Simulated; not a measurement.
**Monolayer CrBr2 (1H type, a generated structure): simulated STM**

The task: relax monolayer CrBr2 (1H type, a generated structure) and compute the vacuum tail of its states by energy, as an STM tip samples it.

Method: DFT PBE+D3(BJ), scalar-relativistic, plane waves, PAW.

### Step 1. The system as given

Symmetry: P-6m2, No. 187, hexagonal system. The conventional cell has a = 3.354 Å, b = 3.354 Å, c = 20.149 Å, α = 90.00°, β = 90.00°, γ = 120.00°. Cr (site symmetry -6m2) is surrounded by 6 Br at 2.50 Å. Around Br (site symmetry 3m) lie 3 Cr at 2.50 Å.

Structure file:

```cif
data_structure
_symmetry_space_group_name_H-M 'P-6m2'
_symmetry_Int_Tables_number 187
_cell_length_a 3.3543
_cell_length_b 3.3543
_cell_length_c 20.1491
_cell_angle_alpha 90.000
_cell_angle_beta 90.000
_cell_angle_gamma 120.000
_cell_volume 196.34
loop_
_atom_site_label
_atom_site_type_symbol
_atom_site_symmetry_multiplicity
_atom_site_Wyckoff_symbol
_atom_site_fract_x
_atom_site_fract_y
_atom_site_fract_z
_atom_site_occupancy
Cr1 Cr 1 b 0.00000 0.00000 0.50000 1
Br1 Br 2 h 0.33333 0.66667 0.57815 1
```

Free-standing sheet.

### Step 2. Relaxing the sheet and its cell in the plane

input.yaml reads:

```yaml
crystal:
  lattice:
    - [3.35432984, 0.0, 0.0]
    - [-1.67716492, 2.90493485, 0.0]
    - [0.0, 0.0, 20.1491180442]
  atoms:
    - { symbol: Cr, position: [0.0, 0.0, 0.5], spin: 3.0 }
    - { symbol: Br, position: [0.33333333, 0.66666667, 0.5781453073] }
    - { symbol: Br, position: [0.33333333, 0.66666667, 0.4218546927] }
basis:
  ecutwfc: 420.0
  fft_grid_basis: typed
kpoints:
  mp_grid: { grid: [12, 12, 1] }
hamiltonian:
  xc: pbe
  dispersion: d3bj
scf:
  occupations: { method: gaussian, width: 0.05 }
output:
  forces: true
  eigenvalues: true
  populations: true
  stress: true
efield:
  axis: 3
  dipole_correction: true
  ramp_width: 0.04
magnetization:
  spin_polarized: true
relax:
  adjacent_minimum: "off"
  f_tol: 0.02
  max_steps: 60
  cell: { fix: [c, alpha, beta], stress_tol: 0.05 }
```

Command:

```console
$ dft run input.yaml --threads 1 --pin off --max-ram 2211MiB --backend cpu --events-out ev --progress --plain --runs-dir out
```

The program printed:

```text
Warning: RAYON_NUM_THREADS=1 ignored (pool sized by the plan → 1); use --threads N
Engine: dft, x86_64-unknown-linux-gnu
Pseudopotentials: kind: paw
Pseudopotential: Cr, paw, valence charge 14, recommended cutoff 420 eV (normal), Cr.paw
Pseudopotential: Br, paw, valence charge 7, recommended cutoff 420 eV (normal), Br.paw
Functional definition: PBE
  parameter kappa = 0.804
  parameter beta = 0.06672455060314922
  exchange = pbe_x(kappa = kappa, mu = beta*pi^2/3)
  correlation = pbe_c(beta = beta)
Crystal: 3 atoms, lattice volume = 196.335 Å³
Basis set: ecut = 420 eV, 3883 PW (Γ), exchange–correlation on 48×48×270 points (8 copies of the dense FFT grid, shifted against one another)
Bands: 20, of which v1, the nominal top of the filled ones, is band 14 counted from 1 (13 counted from 0)
Symmetry: 6 space group operations
k-points: 19 of 144 (time reversal used)
Non-local potential: Cr, projectors of the file, l = 0: 3, l = 1: 2, l = 2: 3, l = 3: 1
Non-local potential: Br, projectors of the file, l = 0: 2, l = 1: 2, l = 2: 2
PAW form: soft (Blöchl's): semilocal exchange-correlation on the pseudo side does not see the compensation charge
PAW one-centre angular grid: Cr, 590 points (default); XC on 64 Gauss nodes
PAW one-centre angular grid: Br, 110 points (default); XC on 64 Gauss nodes
Initial density: superposition of atomic densities (neutral atoms: chi_scale 0, normalization atom)
Starting moments: Σ|m| = 3 μB on 1 of 3 sites
Initial wavefunctions: pseudopotential atomic-orbital guess
Functional: x = pbe(κ = 0.804, μ = 0.2195149727645171), c = pbe(β = 0.06672455060314922)
SCF iter   1: F=—  HF=-8945.936169 eV  |F-HF|=—  |Δ(HF+E_count)|=         —  Δρ=2.06e-2 (↑2.06e-2 ↓1.75e-2)  dr2=2.62e0  dr2_m=6.28e-2  M=2.800 μB ∫|m|=2.831 μB  β_m=1.00  ethr=3.10e-3  p=0.000 e·Å  D=1.28e-13 V/Å  ΔV_dip=-0.00 eV  dr2_dipole=2.74e-8  V_vac-E_F(+/−)=4.41/4.41 eV  ⟨swp⟩=11.2  Hψ=5456  notcnv=0
Mixer restart at iter 1: flushing history
efield: sawtooth ramp at fractional position 0.9800 (placed from the atoms, in the widest stretch of the axis that holds none; the zero of the levels goes with the place), width 0.0400; the density the first Hamiltonian is built on has a dipole p = 0.000 e·Å; the dipole correction subtracts the counter field D = 1.28e-13 V/Å, which shifts the + side's vacuum level by -0.00 eV against the − side's; the planar-averaged density in the ramp window peaks in size at 4.1e-6 e/Å³
preconditioner: auto → LDOS  [metal: Δε(μ)=0.013 eV  Ē_g=10.188 eV  σ=0.050 eV  W_gap=0.14  n_scr=12 (ndim 8)  ℏωp=11.9 eV  f_vac=0.656  D(μ)=3.09/eV (n_scr^D=10)]
spin=Collinear: LDOS preconditioning applied to the charge; magnetization (m = ρ↑ − ρ↓) channel mixes plain (no charge-response kernel on spin).
SCF iter   2: F=—  HF=-8945.483244 eV  |F-HF|=—  |Δ(HF+E_count)|=   4.53e-1  Δρ=1.31e-2 (↑8.87e-3 ↓1.31e-2)  dr2=9.42e-1  dr2_m=2.27e-2  M=2.903 μB ∫|m|=2.934 μB  β_m=1.00  ethr=3.10e-3  p=-0.000 e·Å  D=-2.50e-5 V/Å  ΔV_dip=0.00 eV  dr2_dipole=2.85e-10  V_vac-E_F(+/−)=4.14/4.14 eV  ⟨swp⟩=2.6  Hψ=1641  notcnv=0  defer=57  κ⁻¹=1.0e0(r=1)
SCF iter   3: F=—  HF=-8945.313430 eV  |F-HF|=—  |Δ(HF+E_count)|=   1.70e-1  Δρ=3.68e-3 (↑2.75e-3 ↓3.68e-3)  dr2=9.69e-2  dr2_m=2.19e-3  M=3.056 μB ∫|m|=3.084 μB  β_m=1.00  ethr=3.10e-3  p=-0.000 e·Å  D=-2.08e-5 V/Å  ΔV_dip=0.00 eV  dr2_dipole=5.53e-9  V_vac-E_F(+/−)=3.96/3.96 eV  ⟨swp⟩=2.6  Hψ=1326  notcnv=0  defer=57  κ⁻¹=5.2e-2(r=2)
SCF iter   4: F=—  HF=-8945.565897 eV  |F-HF|=—  |Δ(HF+E_count)|=         —  Δρ=1.78e-2 (↑1.78e-2 ↓1.33e-2)  dr2=1.05e-1  dr2_m=4.05e-1  M=3.931 μB ∫|m|=3.948 μB  β_m=1.00  ethr=3.46e-4  p=-0.000 e·Å  D=-1.10e-5 V/Å  ΔV_dip=0.00 eV  dr2_dipole=1.74e-9  V_vac-E_F(+/−)=4.18/4.18 eV  ⟨swp⟩=2.5  Hψ=1305  notcnv=0  defer=57  κ⁻¹=5.2e-2(r=2)
SCF iter   5: F=—  HF=-8945.429014 eV  |F-HF|=—  |Δ(HF+E_count)|=   1.37e-1  Δρ=2.24e-3 (↑2.24e-3 ↓1.55e-3)  dr2=4.44e-2  dr2_m=2.04e-3  M=3.927 μB ∫|m|=3.957 μB  β_m=1.00  ethr=1.79e-4  p=-0.000 e·Å  D=-1.12e-4 V/Å  ΔV_dip=0.00 eV  dr2_dipole=4.57e-8  V_vac-E_F(+/−)=3.95/3.94 eV  ⟨swp⟩=3.1  Hψ=1565  notcnv=0  defer=57  κ⁻¹=5.2e-2(r=2)
SCF iter   6: F=—  HF=-8945.419699 eV  |F-HF|=—  |Δ(HF+E_count)|=   9.32e-3  Δρ=1.30e-3 (↑1.30e-3 ↓6.96e-4)  dr2=5.02e-3  dr2_m=4.52e-4  M=3.908 μB ∫|m|=3.939 μB  β_m=1.00  ethr=1.59e-4  p=-0.000 e·Å  D=-6.79e-5 V/Å  ΔV_dip=0.00 eV  dr2_dipole=1.63e-8  V_vac-E_F(+/−)=4.06/4.06 eV  ⟨swp⟩=2.2  Hψ=1325  notcnv=0  defer=54  κ⁻¹=1.6e-2(r=3)
SCF iter   7: F=—  HF=-8945.418920 eV  |F-HF|=—  |Δ(HF+E_count)|=   7.78e-4  Δρ=4.75e-4 (↑3.14e-4 ↓4.75e-4)  dr2=5.28e-4  dr2_m=4.63e-5  M=3.910 μB ∫|m|=3.942 μB  β_m=1.00  ethr=1.79e-5  p=-0.000 e·Å  D=-2.88e-5 V/Å  ΔV_dip=0.00 eV  dr2_dipole=2.08e-9  V_vac-E_F(+/−)=4.10/4.10 eV  ⟨swp⟩=2.1  Hψ=1101  notcnv=0  defer=54  κ⁻¹=4.3e-4(r=4)
SCF iter   8: F=—  HF=-8945.419447 eV  |F-HF|=—  |Δ(HF+E_count)|=   5.26e-4  Δρ=2.08e-4 (↑2.08e-4 ↓1.74e-4)  dr2=1.85e-4  dr2_m=2.31e-6  M=3.914 μB ∫|m|=3.945 μB  β_m=1.00  ethr=1.88e-6  p=-0.000 e·Å  D=-1.17e-5 V/Å  ΔV_dip=0.00 eV  dr2_dipole=1.85e-10  V_vac-E_F(+/−)=4.10/4.10 eV  ⟨swp⟩=2.3  Hψ=1253  notcnv=0  defer=54  κ⁻¹=6.2e-5(r=5)
SCF iter   9: F=—  HF=-8945.419734 eV  |F-HF|=—  |Δ(HF+E_count)|=   2.88e-4  Δρ=8.20e-5 (↑8.04e-5 ↓8.20e-5)  dr2=4.99e-5  dr2_m=1.59e-6  M=3.918 μB ∫|m|=3.950 μB  β_m=1.00  ethr=6.61e-7  p=0.000 e·Å  D=9.76e-8 V/Å  ΔV_dip=-0.00 eV  dr2_dipole=1.06e-11  V_vac-E_F(+/−)=4.10/4.10 eV  ⟨swp⟩=2.4  Hψ=1118  notcnv=0  defer=54  κ⁻¹=1.1e-5(r=6)
SCF iter  10: F=—  HF=-8945.419802 eV  |F-HF|=—  |Δ(HF+E_count)|=   6.82e-5  Δρ=4.63e-5 (↑4.63e-5 ↓4.04e-5)  dr2=1.68e-5  dr2_m=1.68e-7  M=3.920 μB ∫|m|=3.951 μB  β_m=1.00  ethr=1.78e-7  p=0.000 e·Å  D=1.68e-6 V/Å  ΔV_dip=-0.00 eV  dr2_dipole=1.30e-11  V_vac-E_F(+/−)=4.10/4.10 eV  ⟨swp⟩=2.3  Hψ=1116  notcnv=0  defer=54  κ⁻¹=2.6e-6(r=7)
SCF iter  11: F=—  HF=-8945.419819 eV  |F-HF|=—  |Δ(HF+E_count)|=   1.61e-5  Δρ=1.69e-5 (↑1.47e-5 ↓1.69e-5)  dr2=1.00e-6  dr2_m=7.47e-8  M=3.920 μB ∫|m|=3.952 μB  β_m=1.00  ethr=6.01e-8  p=0.000 e·Å  D=6.53e-7 V/Å  ΔV_dip=-0.00 eV  dr2_dipole=8.35e-13  V_vac-E_F(+/−)=4.10/4.10 eV  ⟨swp⟩=2.2  Hψ=1144  notcnv=0  defer=54  κ⁻¹=2.4e-7(r=8)
SCF iter  12: F=—  HF=-8945.419819 eV  |F-HF|=—  |Δ(HF+E_count)|=   7.31e-7  Δρ=5.86e-6 (↑5.16e-6 ↓5.86e-6)  dr2=1.38e-7  dr2_m=3.22e-9  M=3.920 μB ∫|m|=3.951 μB  β_m=1.00  ethr=3.57e-9  p=0.000 e·Å  D=3.95e-7 V/Å  ΔV_dip=-0.00 eV  dr2_dipole=1.68e-13  V_vac-E_F(+/−)=4.10/4.10 eV  ⟨swp⟩=2.7  Hψ=1334  notcnv=0  defer=54  κ⁻¹=5.7e-7(r=8)
SCF iter  13: F=—  HF=-8945.419820 eV  |F-HF|=—  |Δ(HF+E_count)|=   2.26e-7  Δρ=3.25e-6 (↑3.19e-6 ↓3.25e-6)  dr2=2.42e-8  dr2_m=9.01e-9  M=3.920 μB ∫|m|=3.951 μB  β_m=1.00  ethr=4.93e-10  p=0.000 e·Å  D=1.53e-7 V/Å  ΔV_dip=-0.00 eV  dr2_dipole=6.85e-15  V_vac-E_F(+/−)=4.10/4.10 eV  ⟨swp⟩=2.7  Hψ=1361  notcnv=0  defer=54  κ⁻¹=4.2e-7(r=8)
SCF iter  14: F=-8945.419820 eV  HF=-8945.419820 eV  |F-HF|=4.87e-8  |Δ(HF+E_count)|=   1.93e-7  Δρ=1.07e-6 (↑1.07e-6 ↓1.01e-6)  dr2=2.57e-9  dr2_m=2.04e-10  M=3.920 μB ∫|m|=3.951 μB  ethr=8.64e-11  p=-0.000 e·Å  D=-3.21e-8 V/Å  ΔV_dip=0.00 eV  dr2_dipole=2.28e-14  V_vac-E_F(+/−)=4.10/4.10 eV  ⟨swp⟩=7.8  Hψ=3787  notcnv=0
SCF 1 converged in 14 iterations: F = -8945.419820 eV  dr2 = 2.57e-9
relax step   1: F+E_penalty+E_count = -8945.41981979 eV  Δ(F+E_penalty+E_count) = +0.000e0 eV  max|allowed force component| = 1.642e0 eV/Å  Δτ_max = 0.0000 Å  P = +4.588 GPa  Ω = 196.335 Å³  fix = [c, alpha, beta]  reactions: c +4.216 GPa  (14 SCF iters, dr2 threshold 1.00e-7 eV, accepted)
[... 24 lines left out ...]
relax step   2: F+E_penalty+E_count = -8946.09397796 eV  Δ(F+E_penalty+E_count) = -6.742e-1 eV  max|allowed force component| = 1.058e-1 eV/Å  Δτ_max = 0.1000 Å  P = +0.831 GPa  Ω = 215.890 Å³  energy of the carried Pulay correction = -1.142e-3 eV  fix = [c, alpha, beta]  reactions: c +0.256 GPa  (12 SCF iters, dr2 threshold 3.00e-7 eV, accepted)
[... 16 lines left out ...]
relax step   3: F+E_penalty+E_count = -8946.12599485 eV  Δ(F+E_penalty+E_count) = -3.202e-2 eV  max|allowed force component| = 2.517e-1 eV/Å  Δτ_max = 0.0485 Å  P = +0.188 GPa  Ω = 230.600 Å³  energy of the carried Pulay correction = -1.933e-3 eV  fix = [c, alpha, beta]  reactions: c +0.546 GPa  (9 SCF iters, dr2 threshold 3.00e-7 eV, accepted)
[... 15 lines left out ...]
relax step   4: F+E_penalty+E_count = -8946.13439436 eV  Δ(F+E_penalty+E_count) = -8.400e-3 eV  max|allowed force component| = 2.000e-2 eV/Å  Δτ_max = 0.0317 Å  P = +0.024 GPa  Ω = 228.475 Å³  energy of the carried Pulay correction = -1.822e-3 eV  fix = [c, alpha, beta]  reactions: c +0.027 GPa  (8 SCF iters, dr2 threshold 3.00e-7 eV, accepted)
[... 19 lines left out ...]
relax step   5: F+E_penalty+E_count = -8946.14098232 eV  Δ(F+E_penalty+E_count) = -6.588e-3 eV  max|allowed force component| = 2.013e-2 eV/Å  Δτ_max = 0.0000 Å  P = +0.085 GPa  Ω = 228.475 Å³  fix = [c, alpha, beta]  reactions: c +0.044 GPa  stress off target by 1.06e-1 GPa on what of the cell is left free  SCF on the basis re-selected at this cell (its energy is not comparable with the rows above)  (12 SCF iters)
[... 15 lines left out ...]
relax step   6: F+E_penalty+E_count = -8946.14137298 eV  Δ(F+E_penalty+E_count) = -3.907e-4 eV  max|allowed force component| = 3.083e-3 eV/Å  Δτ_max = 0.0001 Å  P = +0.016 GPa  Ω = 229.590 Å³  energy of the carried Pulay correction = -4.994e-5 eV  fix = [c, alpha, beta]  reactions: c +0.005 GPa  (8 SCF iters, dr2 threshold 2.82e-8 eV, accepted)
[... 19 lines left out ...]
relax step   7: F+E_penalty+E_count = -8946.14142358 eV  Δ(F+E_penalty+E_count) = -5.060e-5 eV  max|allowed force component| = 3.093e-3 eV/Å  Δτ_max = 0.0000 Å  P = +0.015 GPa  Ω = 229.590 Å³  fix = [c, alpha, beta]  reactions: c +0.004 GPa  stress off target by 2.09e-2 GPa on what of the cell is left free  SCF on the basis re-selected at this cell (its energy is not comparable with the rows above)  (10 SCF iters)
basis re-selected at this cell: Δ(F+E_penalty+E_count) = -5.060e-5 eV, ΔP = -0.000 GPa vs the last step (what re-selecting the basis moved, of the pressure what is left beyond the Pulay correction that the steps carried, after the strain that the cell walked since its last selection, with what the two solves' SCF thresholds leave and, on support functions, any second-order correction that the steps lacked; it is no measure of the basis error at this ecutwfc). This SCF's stress stands 2.09e-2 GPa from its target on what of the cell is left free (relax.cell.stress_tol is 5.00e-2 GPa) and its largest allowed force component is 3.09e-3 eV/Å (relax.f_tol is 2.00e-2 eV/Å): within both
SCF converged after 10 iterations
Stability not checked: this state was not tested for a lower state beside it, because the mixer in use, unlike msr1, does not test its closes by its own steps (another_mixer; see scf.mixing.algorithm and scf.lower_state_search)
an eigenvalue changed by more than its tolerance at an iteration that met the thresholds in force, so the SCF went on 2 times, its first undamped step at iteration 9: the last check found none over its tolerance
Magnetization: 4.0000 μB (16.0000 up, 12.0000 down)
Absolute magnetization: 4.0695 μB (∫|ρ↑−ρ↓|, with the PAW one-centre terms)
Spin contamination: 0.0602 ħ² per cell (⟨S²⟩ above its minimum at these occupations)
Per-site moments (μB) at R_I (Å): [(3.564419876364337, 1.1017469864827698), (-0.010775774939294889, 1.1017469864827698), (-0.010775777490203883, 1.1017469963032918)]
Free energy (F): -8946.141424 eV
Harris-Foulkes:  -8946.141424 eV  (|F-HF|=1.09e-11)
Internal energy: -8946.137444 eV  (E = F + TS)
E sigma→0 (E₀):  -8946.139434 eV
Entropy (-TS):   -0.003980 eV (-1.327 meV/atom)
Fermi energy:    -1.150607 eV
Dipole field:    D = 0.000000 V/Å  (p = 0.000000 e·Å, saw-weighted, corrected)
Work function:   Φ+ = 4.9239 eV   Φ− = 4.9238 eV
Levels:          The Fermi level and band energies are counted from a zero that moves with the ramp; work functions are not
--- Per-component energies (eV) ---
  E_band       = -542.963849
  E_kinetic    = 607.757484
  E_local      = -15059.438192  (includes V_loc(G=0)·N_el)
  E_nonlocal   = 226.955390
  E_hartree    = 7166.564023
  E_xc         = -665.516116
  E_vxc        = -381.077074  (∫ρ·V_xc dr)
  E_paw        = -5693.949440  (= ΣΔE_a)
  E_vpaw       = -270.290173  (= ΣTr[D̂ρ^β])
  E_aug_tail   = 0.000405  (compensation charges beyond the density's cutoff)
  E_efield     = 0.000000  (sawtooth field / dipole correction)
  E_vefield    = -0.000000  (∫n·V_field dr)
  E_ewald      = 4472.244342
  E_disp       = -0.755341  (pairwise vdW)
  E_smearing   = -0.003980  (= −TS)
  E_closure    = 0.000000  (closes the sum)
  Σ components = -8946.141424   (vs F -8946.141424, Δ=0.00e0)
--- Forces (eV/Å), atoms counted from 1 ---
  atom   1  Cr     0.00000000    -0.00000000    -0.00000017
  atom   2  Br     0.00000000     0.00000000     0.00309339
  atom   3  Br     0.00000000     0.00000000    -0.00309322
  max |Σ_I F_I| component: 1.36e-9 eV/Å
--- Stress (GPa, compression-positive) ---
        0.020885      -0.000000      -0.000000
       -0.000000       0.020885      -0.000000
        0.000000      -0.000000       0.004092
  P = ⅓ Tr σ = 0.0153 GPa (0.153 kbar)
--- Band table (eV; the first three rows and the last of 38) ---
  k-point 0 ↑: bands = ["-74.0210", "-45.5114", "-45.3515", "-45.3515", "-17.4224", "-16.9067", "-7.1170", "-4.4395", "-4.4395", "-4.2865", "-3.8859", "-3.8859", "-2.7243", "-1.4876", "-1.4876", "-1.4699", "-1.4699", "1.0801", "3.1158", "3.4252"]
  k-point 1 ↑: bands = ["-74.0209", "-45.5113", "-45.3526", "-45.3518", "-17.3830", "-16.8768", "-7.0550", "-4.6719", "-4.4296", "-4.3521", "-3.9788", "-3.9686", "-2.7543", "-1.5842", "-1.5520", "-1.5392", "-1.4120", "1.3912", "3.3039", "3.5229"]
  k-point 2 ↑: bands = ["-74.0207", "-45.5108", "-45.3555", "-45.3525", "-17.2725", "-16.7932", "-6.8820", "-5.2505", "-4.6634", "-4.4053", "-4.1729", "-4.1343", "-2.8377", "-1.7338", "-1.6658", "-1.6136", "-1.2760", "2.0407", "3.7002", "3.7764"]
  k-point 18 ↓: bands = ["-70.2678", "-42.0182", "-41.5614", "-41.5587", "-16.6771", "-16.3550", "-6.1377", "-5.8828", "-5.7325", "-5.6577", "-5.3848", "-3.8975", "0.5832", "1.1524", "1.3303", "1.5321", "1.8810", "4.0671", "4.3530", "6.8399"]
--- Relaxed structure (5 steps of the walk, 5 accepted, 2 SCFs on fresh bases) ---
  F+E_penalty+E_count = -8946.14142358 eV   max|allowed force component| = 3.093e-3 eV/Å   (the final SCF, on the basis selected at the relaxed cell)
  cell:  # Å, volume = 229.5905 Å³
    - [3.627301012689314, 2.0203925574297964e-17, 5.310253074076162e-80]
    - [-1.813650506344657, 3.1413348241619663, -2.2451949298109985e-80]
    - [3.189814991773984e-79, 2.8433547617155343e-80, 20.1491180442]
  atoms:
    - { symbol: Cr, position: [3.7007434712033404e-17, 3.289549685743081e-17, 0.5000000006345812] }
    - { symbol: Br, position: [0.3333333333333334, 0.6666666666666667, 0.5822712350986762] }
    - { symbol: Br, position: [0.3333333333333334, 0.6666666666666667, 0.41772876426674255] }
--- Löwdin populations: 3 sites ---
  site symbol       q [e]    m [muB]
     0     Cr     13.3036     3.9220
     1     Br      7.2680     0.0125
     2     Br      7.2680     0.0125
  spilling = 0.005726 (of n_electrons = 28.000000)
```

Wall time 1.7 min (1 thread of Intel Xeon Platinum 8488C (Sapphire Rapids), shared host); peak memory 0.6 GiB.

Step by step:

```csv
step,E - E(step 1) (eV/cell),largest force component (eV/Å)
1,0.0000,1.6419
2,-0.6742,0.1058
3,-0.7062,0.2517
4,-0.7146,0.0200
5,-0.7212,0.0201
6,-0.7216,0.0031
7,-0.7216,0.0031
```

Step 1 is the start. Steps 5, 7 each repeat the geometry before them on a plane-wave basis chosen anew, so the energy can jump there without any move.


|  | before | after | change |
| --- | --- | --- | --- |
| a (Å) | 3.354 | 3.627 | +8.1 % |
| b (Å) | 3.354 | 3.627 | +8.1 % |
| γ (°) | 120.00 | 120.00 | -0.0 % |
| thickness between outer atoms (Å) | 3.149 | 3.315 | +5.3 % |

A dipole layer in the vacuum cancels the field that periodic copies would set up if the slab's two faces differ.

From the log: work function 4.92 eV.

### Step 3. The cell for the images

Clean surface before relaxation. Its planes from the bottom up:

```tsv
plane	atoms per cell	height over the lowest (Å)
1	Br	0.00
2	Cr	1.66
3	Br	3.32
```

[end of part 1 of 3]
